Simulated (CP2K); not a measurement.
# CH3ClFGa (SMILES [CH3][Ga]([F])[Cl]): a chain of runs

We compute a geometry optimisation (GFN1-xTB), then the harmonic vibrations of CH3ClFGa. 

The results are computed with CP2K 2026.2.

4 further runs of the same task are left out: 4 set aside as unsound or not needed.

### Step 1. The molecule

CH3ClFGa has 7 atoms, charge 0, and is taken as a singlet. SMILES: `[CH3][Ga]([F])[Cl]`. All atoms were displaced at random from a relaxed shape. The run starts from this shape.

Bond lengths: C1–Ga2 2.007 Å, Ga2–F3 1.777 Å, Ga2–Cl4 2.087 Å, C1–H5 1.103 Å, C1–H6 1.135 Å, C1–H7 1.092 Å. Angles: C1–Ga2–F3 114.6°, C1–Ga2–Cl4 136.3°, F3–Ga2–Cl4 109.0°, Ga2–C1–H5 109.0°, Ga2–C1–H6 108.2°, Ga2–C1–H7 109.2°, H5–C1–H6 105.3°, H5–C1–H7 109.5°, H6–C1–H7 115.4°.

### Step 2. A structure relaxation at GFN1-xTB (run 1)

qs.inp reads:

```
&global
 project_name qs
 run_type GEO_OPT
 print_level LOW
&end

&motion
 &geo_opt
  optimizer BFGS
  max_iter 100
  max_force 1.0E-04
  rms_force 6.7E-05
 &end
 &print
  &trajectory
   &each
    geo_opt 1
   &end
  &end
  &forces ON
   &each
    geo_opt 1
   &end
  &end
  &restart OFF
  &end
  &restart_history OFF
  &end
 &end
&end

&force_eval
 method QS
 &dft
  &qs
   method XTB
   eps_default 1.0E-10
   &xtb
    gfn_type 1
    check_atomic_charges F
   &end
  &end
  &poisson
   periodic NONE
   poisson_solver ANALYTIC
  &end
  &scf
   scf_guess ATOMIC
   eps_scf 1.0E-07
   max_scf 100
   added_mos 8
   &diagonalization
    algorithm STANDARD
   &end
   &mixing
    method BROYDEN_MIXING
    alpha 0.4
    nbuffer 8
   &end
  &end
  &print
   &moments
    periodic F
    reference COM
    max_moment 1
   &end
   &mulliken OFF
   &end
   &hirshfeld OFF
   &end
  &end
 &end
 &subsys
  &cell
   abc 14.4 16.1 13.9
   periodic NONE
  &end
  &coord
   SCALED T
   C    0.48213778   0.59886932   0.47658619
   Ga   0.49034333   0.47534050   0.49395532
   F    0.58386181   0.44171988   0.56776683
   Cl   0.42143750   0.37144578   0.43954532
   H    0.41613819   0.61412335   0.44038892
   H    0.47714806   0.62855422   0.55046022
   H    0.54020250   0.61978081   0.43223317
  &end
 &end
&end
```

Launch:

```
$ OMP_NUM_THREADS=1 cp2k.psmp qs.inp > qs.out
```

Standard output:

```text
CP2K| version string:                                       CP2K version 2026.2
[...]
 GLOBAL| Method name                                                        CP2K
[...]
 GLOBAL| Run type                                                        GEO_OPT
[...]
                             - Atoms:                                          7
[...]
                             - Spherical basis functions:                     32
[...]
 Number of electrons:                                                         24
[...]
     1 NoMix/Diag. 0.40E+00    0.0     0.65165175       -14.4691939331 -1.45E+01
[...]
  *** SCF run converged in    47 steps ***
[...]
 ENERGY| Total FORCE_EVAL ( QS ) energy [hartree]            -14.540969255913167
[...]
 OPT| Step number                                                              0
[...]
 OPT| Total energy [hartree]                                      -14.5409692559
[...]
 OPT| Step number                                                             12
[...]
 OPT| Total energy [hartree]                                      -14.5453268733
[...]
 OPT| Step number                                                             13
[...]
 OPT| Total energy [hartree]                                      -14.5453269606
[...]
 ***                    GEOMETRY OPTIMIZATION COMPLETED                      ***
[...]
    22 Broy./Diag. 0.40E+00    0.0     0.00000009       -14.5453270171  3.44E-08
  *** SCF run converged in    22 steps ***
[...]
 TB_DIPOLE| Moment [Debye]         -1.34903055       2.57341049      -1.16581836
 TB_DIPOLE| Derivative [a.u.]       0.00000000       0.00000000       0.00000000
 ENERGY| Total FORCE_EVAL ( QS ) energy [hartree]            -14.545327017097268
[...]
```

Wall time 0.89 s (1 thread of Arm Neoverse V1, shared host).

Step by step:

| step | energy from the first frame kept (eV) | largest force (eV/Å) |
| --- | --- | --- |
| 1 | 0.0000 | 0.6386 |
| 2 | -0.0138 | 0.3761 |
| 3 | -0.0181 | 0.1895 |
| 4 | -0.0206 | 0.1164 |
| 5 | -0.0214 | 0.0794 |
| 6 | -0.0220 | 0.0852 |
| 7 | -0.0227 | 0.0914 |
| 8 | -0.0233 | 0.0809 |
| 9 | -0.0235 | 0.0324 |
| 10 | -0.0236 | 0.0153 |
| 11 | -0.0236 | 0.0150 |
| 12 | -0.0237 | 0.0131 |
| 13 | -0.0237 | 0.0046 |
| 14 | -0.0237 | 0.0046 |

After the run. Bond lengths: C1–Ga2 1.971 Å, Ga2–F3 1.722 Å, Ga2–Cl4 2.130 Å, C1–H5 1.092 Å, C1–H6 1.092 Å, C1–H7 1.094 Å. Angles: C1–Ga2–F3 119.4°, C1–Ga2–Cl4 129.0°, F3–Ga2–Cl4 111.6°, Ga2–C1–H5 111.2°, Ga2–C1–H6 111.1°, Ga2–C1–H7 110.6°, H5–C1–H6 108.2°, H5–C1–H7 108.0°, H6–C1–H7 107.6°.

### Step 3. The harmonic vibrations at GFN1-xTB (run 2)

molecule.inp reads:

```
&GLOBAL
   PROJECT molecule
   RUN_TYPE VIBRATIONAL_ANALYSIS
   PRINT_LEVEL LOW
&END GLOBAL

&FORCE_EVAL
   METHOD QS
   &DFT
      CHARGE 0
      MULTIPLICITY 1
      &QS
         METHOD XTB
         EPS_DEFAULT 1.0E-10
         &XTB
            GFN_TYPE 1
            CHECK_ATOMIC_CHARGES F
         &END XTB
      &END QS
      &POISSON
         PERIODIC NONE
         POISSON_SOLVER ANALYTIC
      &END POISSON
      &SCF
         SCF_GUESS ATOMIC
         EPS_SCF 1.0E-08
         MAX_SCF 100
         ADDED_MOS 8
         &DIAGONALIZATION
            ALGORITHM STANDARD
         &END DIAGONALIZATION
         &MIXING
            METHOD BROYDEN_MIXING
            ALPHA 0.4
            NBUFFER 8
         &END MIXING
      &END SCF
      &PRINT
         &MOMENTS
            PERIODIC F
            REFERENCE COM
            MAX_MOMENT 1
         &END MOMENTS
         &MULLIKEN OFF
         &END MULLIKEN
         &HIRSHFELD OFF
         &END HIRSHFELD
      &END PRINT
   &END DFT
   &SUBSYS
      &CELL
         ABC [angstrom] 14.4 16.1 13.9
         PERIODIC NONE
      &END CELL
      &COORD
         SCALED T
         C    0.48022438   0.59377866   0.47511838
         Ga   0.49627722   0.47331146   0.49413996
         F    0.58440382   0.43798693   0.56716637
         Cl   0.41779146   0.37338997   0.43516162
         H    0.41559618   0.60732866   0.43711025
         H    0.47899556   0.62661003   0.54388989
         H    0.53762125   0.61918090   0.43283363
      &END COORD
   &END SUBSYS
&END FORCE_EVAL

&VIBRATIONAL_ANALYSIS
   DX 0.01
   INTENSITIES T
   NPROC_REP 1
   &PRINT
      &PROGRAM_RUN_INFO ON
      &END PROGRAM_RUN_INFO
   &END PRINT
&END VIBRATIONAL_ANALYSIS
```

Launch:

```
$ OMP_NUM_THREADS=1 cp2k.psmp molecule.inp > molecule.out
```

Standard output:

```text
CP2K| version string:                                       CP2K version 2026.2
[...]
 GLOBAL| Method name                                                        CP2K
[...]
 GLOBAL| Run type                                           VIBRATIONAL_ANALYSIS
[...]
                             - Atoms:                                          7
[...]
                             - Spherical basis functions:                     32
[...]
  Dipole moment [Debye]
    X=    0.00173328 Y=   -0.00050812 Z=    0.00130054     Total=     0.00222573
 VIB|
[...]
 VIB|Frequency (cm^-1) -2.6352591389E+01    9.6544454827E+01    1.1235588388E+02
 VIB|IR int (KM/Mole)   3.3518407858E-02    5.1906323846E+00    8.8746472681E-01
[...]
 VIB|Frequency (cm^-1)  1.2382735397E+03    1.4233684378E+03    1.4239700905E+03
 VIB|IR int (KM/Mole)   8.6071425837E-01    6.8328796589E-01    1.0319290899E+00
[...]
 VIB|Frequency (cm^-1)  2.9736908344E+03    3.0116312579E+03    3.0224560429E+03
 VIB|IR int (KM/Mole)   7.0647694821E+00    7.3991256572E-01    8.7588366111E-01
[...]
```

Wall time 2.5 s (1 thread of Arm Neoverse V1, shared host); peak memory 0.17 GiB.

### Step 4. Outcome

| quantity | value |
| --- | --- |
| run 1, GFN1-xTB: total energy at the end | -14.54533 Eh |
| run 1, GFN1-xTB: dipole moment (from atomic charges alone) | 3.13 D |
| run 1, GFN1-xTB: dispersion energy | -4.63 kJ/mol |
| run 2, GFN1-xTB: lowest harmonic wavenumber | 26i cm⁻¹ (imaginary) |
| run 2, GFN1-xTB: highest harmonic wavenumber | 3022 cm⁻¹ |

**Reading.** The dipole (run 1, GFN1-xTB) comes from point charges on the atoms alone, without atomic dipoles, so it is partial. The optimisation (run 1, GFN1-xTB) took 13 steps and changed the energy by -0.119 eV. 1 mode is imaginary (lowest 26i cm⁻¹); so small a value may be numerical noise or a very soft motion.
